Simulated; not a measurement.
# Sc3Zn4: what a guessed cell relaxes into, part 2 of 3

Where does this trial cell of Sc3Zn4 go when cell and atoms are let free?

DFT PBE, scalar-relativistic, plane waves, PAW.

**3. Coarse relaxation**

File input.yaml:

```yaml
crystal:
  lattice:
    - [4.51896919, 0.0, 0.0]
    - [0.0, 4.51896919, 0.0]
    - [0.0, 0.0, 4.51896919]
  atoms:
    - { symbol: Sc, position: [0.5, 0.5, 0.0] }
    - { symbol: Sc, position: [0.0, 0.5, 0.5] }
    - { symbol: Sc, position: [0.5, 0.0, 0.5] }
    - { symbol: Zn, position: [0.5, 0.5, 0.5] }
    - { symbol: Zn, position: [0.5, 0.0, 0.0] }
    - { symbol: Zn, position: [0.0, 0.5, 0.0] }
    - { symbol: Zn, position: [0.0, 0.0, 0.5] }
basis:
  ecutwfc: 420
kpoints:
  mp_grid: { grid: [4, 4, 4] }
hamiltonian:
  xc: pbe
scf:
  occupations: { method: gaussian, width: 0.1 }
  lower_state_search: "off"
output:
  forces: true
  stress: true
  eigenvalues: true
relax:
  adjacent_minimum: "off"
  f_tol: 0.04
  max_steps: 70
  cell: { stress_tol: 0.4 }
```

On the command line:

```sh
$ dft run input.yaml --threads 1 --pin off --max-ram 2048MiB --backend cpu --events-out ev --progress --plain --runs-dir out
```

Log:

```text
Warning: RAYON_NUM_THREADS=1 ignored (pool sized by the plan → 1); use --threads N
Engine: dft, aarch64-unknown-linux-gnu
Pseudopotentials: kind: paw
Pseudopotential: Sc, paw, valence charge 11, recommended cutoff 420 eV (normal), Sc.paw
Pseudopotential: Zn, paw, valence charge 12, recommended cutoff 420 eV (normal), Zn.paw
Functional definition: PBE
  parameter kappa = 0.804
  parameter beta = 0.06672455060314922
  exchange = pbe_x(kappa = kappa, mu = beta*pi^2/3)
  correlation = pbe_c(beta = beta)
Crystal: 7 atoms, lattice volume = 92.282 Å³
Basis set: ecut = 420 eV, 1839 PW (Γ), exchange–correlation on 64×64×64 points (8 copies of the dense FFT grid, shifted against one another)
Bands: 49, of which v1, the nominal top of the filled ones, is band 41 counted from 1 (40 counted from 0)
Symmetry: 48 space group operations
Space group: Pm-3m (ITA 221), of the structure as read, at distance tolerance 4.5e-5 Å
k-points: 10 of 64
Non-local potential: Sc, projectors of the file, l = 0: 3, l = 1: 2, l = 2: 3, l = 3: 1
Non-local potential: Zn, projectors of the file, l = 0: 2, l = 1: 2, l = 2: 3, l = 3: 1
PAW form: soft (Blöchl's): semilocal exchange-correlation on the pseudo side does not see the compensation charge
PAW one-centre angular grid: Sc, 590 points (default); XC on 64 Gauss nodes
PAW one-centre angular grid: Zn, 590 points (default); XC on 64 Gauss nodes
Initial density: superposition of atomic densities (neutral atoms: chi_scale 0, normalization atom), corrected by the library's trained network
Initial wavefunctions: pseudopotential atomic-orbital guess
Functional: x = pbe(κ = 0.804, μ = 0.2195149727645171), c = pbe(β = 0.06672455060314922)
SCF iter   1: F=—  HF=-19668.434606 eV  |F-HF|=—  |Δ(HF+E_count)|=         —  Δρ=1.03e-2  dr2=2.25e-1  ethr=1.77e-3  ⟨swp⟩=5.9  Hψ=1974  notcnv=0
preconditioner: auto → Kerker (q_TF=auto, 2.670 Å⁻¹)  [metal: Δε(μ)=0.039 eV  Ē_g=13.548 eV  σ=0.100 eV  W_gap=0.22  n_scr=26 (ndim 8)  ℏωp=33.5 eV  f_vac=0.005  D(μ)=9.91/eV (n_scr^D=146)]
SCF iter   2: F=—  HF=-19668.394747 eV  |F-HF|=—  |Δ(HF+E_count)|=   3.99e-2  Δρ=5.75e-3  dr2=8.18e-2  ethr=2.77e-4  ⟨swp⟩=2.0  Hψ=622  notcnv=0  defer=18
SCF iter   3: F=—  HF=-19668.377188 eV  |F-HF|=—  |Δ(HF+E_count)|=   1.76e-2  Δρ=3.98e-3  dr2=1.99e-2  ethr=1.01e-4  ⟨swp⟩=2.0  Hψ=752  notcnv=0  defer=18
SCF iter   4: F=—  HF=-19668.370625 eV  |F-HF|=—  |Δ(HF+E_count)|=   6.56e-3  Δρ=1.28e-3  dr2=2.57e-3  ethr=2.46e-5  ⟨swp⟩=2.1  Hψ=740  notcnv=0  defer=18
SCF iter   5: F=—  HF=-19668.370261 eV  |F-HF|=—  |Δ(HF+E_count)|=   3.64e-4  Δρ=4.02e-4  dr2=3.04e-4  ethr=3.18e-6  ⟨swp⟩=2.9  Hψ=949  notcnv=0  defer=18
SCF iter   6: F=—  HF=-19668.370306 eV  |F-HF|=—  |Δ(HF+E_count)|=   4.54e-5  Δρ=2.30e-4  dr2=3.54e-5  ethr=3.75e-7  ⟨swp⟩=2.0  Hψ=751  notcnv=0  defer=18
SCF iter   7: F=—  HF=-19668.370173 eV  |F-HF|=—  |Δ(HF+E_count)|=   1.33e-4  Δρ=2.08e-4  dr2=2.39e-5  ethr=4.38e-8  ⟨swp⟩=2.1  Hψ=766  notcnv=0  defer=18
SCF iter   8: F=—  HF=-19668.370165 eV  |F-HF|=—  |Δ(HF+E_count)|=   8.55e-6  Δρ=7.05e-5  dr2=3.23e-6  ethr=2.96e-8  ⟨swp⟩=2.1  Hψ=710  notcnv=0  defer=18
SCF iter   9: F=—  HF=-19668.370165 eV  |F-HF|=—  |Δ(HF+E_count)|=   2.00e-7  Δρ=1.74e-5  dr2=2.05e-7  ethr=3.99e-9  ⟨swp⟩=2.0  Hψ=735  notcnv=0  defer=18
SCF iter  10: F=-19668.370165 eV  HF=-19668.370165 eV  |F-HF|=4.01e-9  |Δ(HF+E_count)|=   5.23e-8  Δρ=2.70e-6  dr2=5.35e-9  ethr=1.23e-10  ⟨swp⟩=10.3  Hψ=2008  notcnv=0
SCF 1 converged in 10 iterations: F = -19668.370165 eV  dr2 = 5.35e-9
relax step   1: F+E_penalty+E_count = -19668.37016471 eV  Δ(F+E_penalty+E_count) = +0.000e0 eV  max|allowed force component| = 3.651e-29 eV/Å  Δτ_max = 0.0000 Å  P = +91.030 GPa  Ω = 92.282 Å³  (10 SCF iters, dr2 threshold 1.00e-7 eV, accepted)
Crystal: 7 atoms, lattice volume = 106.447 Å³
Basis set: ecut = 420 eV, 2103 PW (Γ), exchange–correlation on 64×64×64 points (8 copies of the dense FFT grid, shifted against one another)
Initial density: handed on by an earlier stage of this run
Initial wavefunctions: those handed on with the density
iter 1 solved again at ethr=1.10e-3 eV; its pass at ethr=3.10e-3 eV (dr2=8.91e-1 eV) is discarded
SCF iter   1: F=—  HF=-19674.824359 eV  |F-HF|=—  |Δ(HF+E_count)|=         —  Δρ=2.49e-2  dr2=8.92e-1  ethr=1.10e-3  ⟨swp⟩=1.0  Hψ=2576  notcnv=0
preconditioner: auto → Kerker (q_TF=auto, 2.607 Å⁻¹)  [metal: Δε(μ)=0.023 eV  Ē_g=13.418 eV  σ=0.100 eV  W_gap=0.13  n_scr=26 (ndim 8)  ℏωp=31.2 eV  f_vac=0.010  D(μ)=10.14/eV (n_scr^D=122)]
SCF iter   2: F=—  HF=-19674.642049 eV  |F-HF|=—  |Δ(HF+E_count)|=   1.82e-1  Δρ=8.52e-3  dr2=2.04e-1  ethr=1.10e-3  ⟨swp⟩=2.8  Hψ=888  notcnv=0
SCF iter   3: F=—  HF=-19674.581642 eV  |F-HF|=—  |Δ(HF+E_count)|=   6.04e-2  Δρ=5.86e-3  dr2=6.75e-2  ethr=2.51e-4  ⟨swp⟩=2.2  Hψ=884  notcnv=0  defer=10
SCF iter   4: F=—  HF=-19674.564827 eV  |F-HF|=—  |Δ(HF+E_count)|=   1.68e-2  Δρ=2.43e-3  dr2=7.35e-3  ethr=8.33e-5  ⟨swp⟩=2.0  Hψ=813  notcnv=0  defer=10
SCF iter   5: F=—  HF=-19674.564662 eV  |F-HF|=—  |Δ(HF+E_count)|=   1.65e-4  Δρ=6.37e-4  dr2=1.17e-3  ethr=9.08e-6  ⟨swp⟩=2.6  Hψ=918  notcnv=0  defer=11
SCF iter   6: F=—  HF=-19674.564632 eV  |F-HF|=—  |Δ(HF+E_count)|=   2.99e-5  Δρ=3.11e-4  dr2=1.78e-4  ethr=1.44e-6  ⟨swp⟩=2.5  Hψ=744  notcnv=0  defer=11
SCF iter   7: F=—  HF=-19674.564953 eV  |F-HF|=—  |Δ(HF+E_count)|=   3.21e-4  Δρ=2.10e-4  dr2=5.04e-5  ethr=2.20e-7  ⟨swp⟩=2.0  Hψ=861  notcnv=0  defer=11
SCF iter   8: F=—  HF=-19674.564947 eV  |F-HF|=—  |Δ(HF+E_count)|=   6.33e-6  Δρ=6.21e-5  dr2=3.10e-6  ethr=6.23e-8  ⟨swp⟩=2.0  Hψ=842  notcnv=0  defer=11
SCF iter   9: F=—  HF=-19674.564946 eV  |F-HF|=—  |Δ(HF+E_count)|=   5.92e-7  Δρ=4.18e-5  dr2=1.23e-6  ethr=8.64e-10  ⟨swp⟩=9.8  Hψ=2498  notcnv=0
SCF iter  10: F=-19674.564946 eV  HF=-19674.564946 eV  |F-HF|=1.23e-8  |Δ(HF+E_count)|=   3.81e-8  Δρ=9.46e-6  dr2=7.68e-8  ethr=8.64e-10  ⟨swp⟩=5.9  Hψ=1984  notcnv=0
SCF 2 converged in 10 iterations: F = -19674.564946 eV  dr2 = 7.68e-8
relax step   2: F+E_penalty+E_count = -19674.56494597 eV  Δ(F+E_penalty+E_count) = -6.195e0 eV  max|allowed force component| = 1.668e-29 eV/Å  Δτ_max = 0.0000 Å  P = +52.812 GPa  Ω = 106.447 Å³  energy of the carried Pulay correction = -1.044e-2 eV  (10 SCF iters, dr2 threshold 7.00e-7 eV, accepted)
Crystal: 7 atoms, lattice volume = 121.992 Å³
Basis set: ecut = 420 eV, 2373 PW (Γ), exchange–correlation on 64×64×64 points (8 copies of the dense FFT grid, shifted against one another)
iter 1 solved again at ethr=8.57e-4 eV; its pass at ethr=3.10e-3 eV (dr2=6.94e-1 eV) is discarded
SCF iter   1: F=—  HF=-19678.582442 eV  |F-HF|=—  |Δ(HF+E_count)|=         —  Δρ=2.05e-2  dr2=6.95e-1  ethr=8.57e-4  ⟨swp⟩=1.0  Hψ=2559  notcnv=0
preconditioner: auto → LDOS  [metal: Δε(μ)=0.055 eV  Ē_g=13.070 eV  σ=0.100 eV  W_gap=0.29  n_scr=32 (ndim 8)  ℏωp=29.1 eV  f_vac=0.015  D(μ)=9.49/eV (n_scr^D=92)  β→1.0]
SCF iter   2: F=—  HF=-19678.459560 eV  |F-HF|=—  |Δ(HF+E_count)|=   1.23e-1  Δρ=1.89e-2  dr2=2.39e-1  ethr=8.57e-4  ⟨swp⟩=2.9  Hψ=916  notcnv=0
preconditioner: auto → Kerker (q_TF=auto, 2.548 Å⁻¹)  [metal: Δε(μ)=0.029 eV  Ē_g=12.609 eV  σ=0.100 eV  W_gap=0.16  n_scr=32 (ndim 8)  ℏωp=29.1 eV  f_vac=0.009  D(μ)=10.47/eV (n_scr^D=122)  β→0.5]
SCF iter   3: F=—  HF=-19678.394920 eV  |F-HF|=—  |Δ(HF+E_count)|=   6.46e-2  Δρ=4.78e-3  dr2=5.58e-2  ethr=2.95e-4  ⟨swp⟩=2.0  Hψ=923  notcnv=0  defer=17
SCF iter   4: F=—  HF=-19678.382589 eV  |F-HF|=—  |Δ(HF+E_count)|=   1.23e-2  Δρ=2.23e-3  dr2=6.79e-3  ethr=6.89e-5  ⟨swp⟩=2.0  Hψ=759  notcnv=0  defer=17
SCF iter   5: F=—  HF=-19678.382021 eV  |F-HF|=—  |Δ(HF+E_count)|=   5.68e-4  Δρ=6.46e-4  dr2=7.15e-4  ethr=8.38e-6  ⟨swp⟩=2.0  Hψ=762  notcnv=0  defer=17
SCF iter   6: F=—  HF=-19678.381883 eV  |F-HF|=—  |Δ(HF+E_count)|=   1.37e-4  Δρ=3.46e-4  dr2=1.78e-4  ethr=8.83e-7  ⟨swp⟩=2.0  Hψ=844  notcnv=0  defer=17
SCF iter   7: F=—  HF=-19678.382577 eV  |F-HF|=—  |Δ(HF+E_count)|=   6.94e-4  Δρ=1.29e-4  dr2=4.02e-5  ethr=2.19e-7  ⟨swp⟩=2.0  Hψ=776  notcnv=0  defer=15
SCF iter   8: F=—  HF=-19678.382581 eV  |F-HF|=—  |Δ(HF+E_count)|=   3.45e-6  Δρ=3.95e-5  dr2=3.61e-6  ethr=4.96e-8  ⟨swp⟩=2.0  Hψ=662  notcnv=0  defer=15
SCF iter   9: F=-19678.382583 eV  HF=-19678.382583 eV  |F-HF|=1.50e-7  |Δ(HF+E_count)|=   2.01e-6  Δρ=1.05e-5  dr2=1.24e-7  ethr=8.64e-10  ⟨swp⟩=10.3  Hψ=2201  notcnv=0
SCF 3 converged in 9 iterations: F = -19678.382583 eV  dr2 = 1.24e-7
relax step   3: F+E_penalty+E_count = -19678.38258269 eV  Δ(F+E_penalty+E_count) = -3.818e0 eV  max|allowed force component| = 2.169e-29 eV/Å  Δτ_max = 0.0000 Å  P = +28.164 GPa  Ω = 121.992 Å³  energy of the carried Pulay correction = -2.033e-2 eV  (9 SCF iters, dr2 threshold 7.00e-7 eV, accepted)
[... 14 lines left out ...]
relax step   4: F+E_penalty+E_count = -19680.37296351 eV  Δ(F+E_penalty+E_count) = -1.990e0 eV  max|allowed force component| = 1.151e-28 eV/Å  Δτ_max = 0.0000 Å  P = +11.297 GPa  Ω = 138.669 Å³  energy of the carried Pulay correction = -2.949e-2 eV  (9 SCF iters, dr2 threshold 7.00e-7 eV, accepted)
[... 14 lines left out ...]
relax step   5: F+E_penalty+E_count = -19680.86260079 eV  Δ(F+E_penalty+E_count) = -4.896e-1 eV  max|allowed force component| = 2.366e-29 eV/Å  Δτ_max = 0.0000 Å  P = +0.384 GPa  Ω = 152.605 Å³  energy of the carried Pulay correction = -3.622e-2 eV  (9 SCF iters, dr2 threshold 7.00e-7 eV, accepted)
[... 15 lines left out ...]
relax step   6: F+E_penalty+E_count = -19681.38344001 eV  Δ(F+E_penalty+E_count) = -5.208e-1 eV  max|allowed force component| = 1.728e-29 eV/Å  Δτ_max = 0.0000 Å  P = +5.985 GPa  Ω = 152.605 Å³  stress off target by 5.99e0 GPa  SCF on the basis re-selected at this cell (its energy is not comparable with the rows above)  (10 SCF iters)
[... 14 lines left out ...]
relax step   7: F+E_penalty+E_count = -19681.60925157 eV  Δ(F+E_penalty+E_count) = -2.258e-1 eV  max|allowed force component| = 1.206e-29 eV/Å  Δτ_max = 0.0000 Å  P = +2.678 GPa  Ω = 161.190 Å³  energy of the carried Pulay correction = -2.390e-3 eV  (8 SCF iters, dr2 threshold 7.00e-7 eV, accepted)
[... 13 lines left out ...]
relax step   8: F+E_penalty+E_count = -19681.67740783 eV  Δ(F+E_penalty+E_count) = -6.816e-2 eV  max|allowed force component| = 2.553e-29 eV/Å  Δτ_max = 0.0000 Å  P = +0.369 GPa  Ω = 168.880 Å³  energy of the carried Pulay correction = -5.219e-3 eV  (8 SCF iters, dr2 threshold 7.00e-7 eV, accepted)
Basis set: ecut = 420 eV, 3287 PW (Γ), exchange–correlation on 80×80×80 points (8 copies of the dense FFT grid, shifted against one another)
iter 1 solved again at ethr=8.00e-8 eV; its pass at ethr=3.10e-3 eV (dr2=6.48e-5 eV) is discarded
SCF iter   1: F=—  HF=-19681.670208 eV  |F-HF|=—  |Δ(HF+E_count)|=         —  Δρ=7.32e-4  dr2=4.06e-5  ethr=8.00e-8  ⟨swp⟩=3.7  Hψ=3111  notcnv=0
preconditioner: auto → LDOS  [metal: Δε(μ)=0.028 eV  Ē_g=6.624 eV  σ=0.100 eV  W_gap=0.16  n_scr=32 (ndim 8)  ℏωp=21.6 eV  f_vac=0.025  D(μ)=10.55/eV (n_scr^D=92)  β→1.0]
SCF iter   2: F=—  HF=-19681.681149 eV  |F-HF|=—  |Δ(HF+E_count)|=   1.09e-2  Δρ=1.57e-4  dr2=3.02e-5  ethr=5.01e-8  ⟨swp⟩=3.0  Hψ=833  notcnv=0
SCF iter   3: F=—  HF=-19681.681124 eV  |F-HF|=—  |Δ(HF+E_count)|=   2.54e-5  Δρ=1.41e-4  dr2=1.94e-5  ethr=3.72e-8  ⟨swp⟩=2.0  Hψ=775  notcnv=0
SCF iter   4: F=—  HF=-19681.681132 eV  |F-HF|=—  |Δ(HF+E_count)|=   7.83e-6  Δρ=3.95e-5  dr2=2.10e-6  ethr=2.39e-8  ⟨swp⟩=2.0  Hψ=716  notcnv=0
SCF iter   5: F=—  HF=-19681.681134 eV  |F-HF|=—  |Δ(HF+E_count)|=   2.26e-6  Δρ=2.39e-5  dr2=6.37e-7  ethr=2.59e-9  ⟨swp⟩=2.0  Hψ=769  notcnv=0
SCF iter   6: F=—  HF=-19681.681134 eV  |F-HF|=—  |Δ(HF+E_count)|=   2.59e-7  Δρ=4.76e-6  dr2=4.61e-8  ethr=7.87e-10  ⟨swp⟩=2.0  Hψ=764  notcnv=0
SCF iter   7: F=—  HF=-19681.681134 eV  |F-HF|=—  |Δ(HF+E_count)|=   1.19e-7  Δρ=2.17e-6  dr2=1.38e-8  ethr=5.69e-11  ⟨swp⟩=2.0  Hψ=574  notcnv=0
SCF iter   8: F=-19681.681134 eV  HF=-19681.681134 eV  |F-HF|=3.49e-10  |Δ(HF+E_count)|=   2.47e-9  Δρ=5.95e-7  dr2=9.42e-10  ethr=5.53e-12  ⟨swp⟩=4.9  Hψ=1634  notcnv=0
SCF 9 converged in 8 iterations: F = -19681.681134 eV  dr2 = 9.42e-10
relax step   9: F+E_penalty+E_count = -19681.68113391 eV  Δ(F+E_penalty+E_count) = -3.726e-3 eV  max|allowed force component| = 2.597e-29 eV/Å  Δτ_max = 0.0000 Å  P = +0.338 GPa  Ω = 168.880 Å³  stress off target by 3.38e-1 GPa  SCF on the basis re-selected at this cell (its energy is not comparable with the rows above)  (8 SCF iters)
basis re-selected at this cell: Δ(F+E_penalty+E_count) = -3.726e-3 eV, ΔP = -0.031 GPa vs the last step (what re-selecting the basis moved, of the pressure what is left beyond the Pulay correction that the steps carried, after the strain that the cell walked since its last selection, with what the two solves' SCF thresholds leave and, on support functions, any second-order correction that the steps lacked; it is no measure of the basis error at this ecutwfc). The dense FFT grid was sized anew with the basis: this SCF ran on 40×40×40 points, the steps before it on 36×36×36, so part of this shift can come from that change (see relax.cell in the input reference). This SCF's stress stands 3.38e-1 GPa from its target on what of the cell is left free (relax.cell.stress_tol is 4.00e-1 GPa) and its largest allowed force component is 2.60e-29 eV/Å (relax.f_tol is 4.00e-2 eV/Å): within both
SCF converged after 8 iterations
Free energy (F): -19681.681134 eV
Harris-Foulkes:  -19681.681134 eV  (|F-HF|=3.49e-10)
Internal energy: -19681.628362 eV  (E = F + TS)
E sigma→0 (E₀):  -19681.654748 eV
Entropy (-TS):   -0.052772 eV (-7.539 meV/atom)
Fermi energy:    7.123328 eV
--- Per-component energies (eV) ---
  E_band       = -557.514081
  E_kinetic    = 1300.765563
  E_local      = -10334.751566  (includes V_loc(G=0)·N_el)
  E_nonlocal   = 2683.115549
  E_hartree    = 4143.238885
  E_xc         = -860.794121
  E_vxc        = -592.947598  (∫ρ·V_xc dr)
  E_paw        = -10156.704465  (= ΣΔE_a)
  E_vpaw       = -1900.172461  (= ΣTr[D̂ρ^β])
  E_aug_tail   = -0.001469  (compensation charges beyond the density's cutoff)
  E_ewald      = -6456.496737
  E_smearing   = -0.052772  (= −TS)
  E_closure    = 0.000000  (closes the sum)
  Σ components = -19681.681134   (vs F -19681.681134, Δ=0.00e0)
--- Forces (eV/Å), atoms counted from 1 ---
  atom   1  Sc     0.00000000     0.00000000     0.00000000
  atom   2  Sc     0.00000000     0.00000000    -0.00000000
  atom   3  Sc    -0.00000000     0.00000000     0.00000000
  atom   4  Zn     0.00000000    -0.00000000    -0.00000000
  atom   5  Zn     0.00000000    -0.00000000     0.00000000
  atom   6  Zn     0.00000000     0.00000000    -0.00000000
  atom   7  Zn     0.00000000     0.00000000    -0.00000000
  max |Σ_I F_I| component: 3.91e-29 eV/Å
--- Stress (GPa, compression-positive) ---
        0.337820      -0.000000      -0.000000
        0.000000       0.337820      -0.000000
       -0.000000      -0.000000       0.337820
  P = ⅓ Tr σ = 0.3378 GPa (3.378 kbar)
--- Band table (eV; the first three rows and the last of 10) ---
  k-point 0: bands = ["-42.8373", "-42.8318", "-42.8318", "-21.4808", "-21.4808", "-21.4808", "-21.4627", "-21.4627", "-21.4627", "-21.4295", "-21.4295", "-21.4295", "-0.0784", "-0.0784", "-0.0500", "-0.0500", "-0.0500", "-0.0433", "-0.0433", "0.0109", "0.0324", "0.1372", "0.1372", "0.1372", "0.1829", "0.1829", "0.1829", "0.1945", "0.1945", "0.2845", "0.2845", "0.2845", "0.6386", "3.4221", "3.8476", "3.8476", "6.1404", "6.1404", "6.1404", "7.5386", "7.5386", "7.5386", "8.8263", "8.8263", "8.8263", "9.1602", "9.1602", "9.3865", "9.6563"]
  k-point 1: bands = ["-42.8366", "-42.8325", "-42.8318", "-21.4777", "-21.4777", "-21.4769", "-21.4639", "-21.4636", "-21.4636", "-21.4360", "-21.4318", "-21.4318", "-0.0696", "-0.0534", "-0.0435", "-0.0334", "-0.0294", "-0.0129", "-0.0129", "0.0213", "0.1049", "0.1316", "0.1545", "0.1545", "0.1602", "0.1602", "0.1829", "0.1939", "0.2068", "0.2627", "0.2627", "0.2846", "0.9021", "3.0196", "3.6919", "4.0745", "6.2773", "6.2773", "6.3866", "7.2321", "7.2321", "7.6114", "8.0818", "8.2348", "8.6868", "8.6868", "8.7122", "9.1951", "9.3344"]
  k-point 2: bands = ["-42.8354", "-42.8336", "-42.8317", "-21.4733", "-21.4733", "-21.4711", "-21.4657", "-21.4657", "-21.4652", "-21.4444", "-21.4342", "-21.4342", "-0.0636", "-0.0365", "-0.0276", "-0.0261", "-0.0229", "0.0328", "0.0561", "0.0561", "0.0958", "0.0958", "0.1254", "0.1653", "0.1829", "0.1879", "0.2046", "0.2046", "0.2179", "0.2179", "0.2230", "0.2846", "1.5659", "2.0521", "3.8144", "4.3941", "6.6458", "6.6458", "6.7113", "6.7113", "6.9809", "7.0977", "7.1488", "7.7016", "8.5523", "8.5523", "8.5815", "9.2034", "9.2388"]
  k-point 9: bands = ["-42.8335", "-42.8335", "-42.8335", "-21.4875", "-21.4875", "-21.4875", "-21.4830", "-21.4488", "-21.4488", "-21.4488", "-21.4250", "-21.4250", "0.0150", "0.0150", "0.0348", "0.0421", "0.0421", "0.0421", "0.0578", "0.0578", "0.0578", "0.1581", "0.1581", "0.1852", "0.1852", "0.1852", "0.2457", "0.2457", "0.2457", "0.2489", "0.2489", "0.2489", "3.4015", "3.8449", "3.8449", "3.8449", "4.5090", "4.5090", "4.5090", "5.4645", "7.1436", "7.1436", "7.1436", "7.5072", "7.5072", "7.5072", "8.7800", "8.7800", "9.3458"]
--- Relaxed structure (7 steps of the walk, 7 accepted, 2 SCFs on fresh bases) ---
  F+E_penalty+E_count = -19681.68113391 eV   max|allowed force component| = 2.597e-29 eV/Å   (the final SCF, on the basis selected at the relaxed cell)
  cell:  # Å, volume = 168.8801 Å³
    - [5.527466804904903, 5.136283382772958e-34, -1.2839532962581571e-33]
    - [5.1362833827729576e-34, 5.527466804904903, 3.851859888774472e-34]
    - [-1.2839532962581571e-33, 3.851859888774472e-34, 5.527466804904903]
  atoms:
    - { symbol: Sc, position: [0.5, 0.5, -1.1891403227694503e-38] }
    - { symbol: Sc, position: [5.985339603704928e-37, 0.5, 0.5] }
    - { symbol: Sc, position: [0.5, -1.2585068389051607e-37, 0.5] }
    - { symbol: Zn, position: [0.5, 0.5, 0.5] }
    - { symbol: Zn, position: [0.5, -1.8828055092654566e-37, 4.360181173124785e-38] }
    - { symbol: Zn, position: [-7.541131515796847e-37, 0.5, 4.360181166744361e-38] }
    - { symbol: Zn, position: [-1.4368778820878395e-37, 2.675565673806587e-38, 0.5] }
```

Wall time 60 s (1 thread of Arm Neoverse V1, shared host); peak memory 0.44 GiB.

Relaxation path:

| step | E - E(step 1) (eV/cell) | largest force component (eV/Å) | pressure (GPa) | volume (Å³) |
| --- | --- | --- | --- | --- |
| 1 | 0.0000 | 0.0000 | 91.03 | 92.28 |
| 2 | -6.1948 | 0.0000 | 52.81 | 106.45 |
| 3 | -10.0124 | 0.0000 | 28.16 | 121.99 |
| 4 | -12.0028 | 0.0000 | 11.30 | 138.67 |
| 5 | -12.4924 | 0.0000 | 0.38 | 152.61 |
| 6 | -13.0133 | 0.0000 | 5.99 | 152.61 |
| 7 | -13.2391 | 0.0000 | 2.68 | 161.19 |
| 8 | -13.3072 | 0.0000 | 0.37 | 168.88 |
| 9 | -13.3110 | 0.0000 | 0.34 | 168.88 |

Step 1 is the start. Steps 6, 9 each repeat the geometry before them on a plane-wave basis chosen anew, so the energy can jump there without any move.

|  | before | after | change |
| --- | --- | --- | --- |
| a (Å) | 4.519 | 5.527 | +22.3 % |
| b (Å) | 4.519 | 5.527 | +22.3 % |
| c (Å) | 4.519 | 5.527 | +22.3 % |
| volume (Å³/atom) | 13.18 | 24.13 | +83.0 % |
| shortest distance (Å) | 2.259 | 2.764 | +22.3 % |
| space group (0.01 Å) | Pm-3m | Pm-3m | same |

Forces and stress were held to the start's 48 operations: a distortion of lower symmetry was not tested.

[end of part 2 of 3]
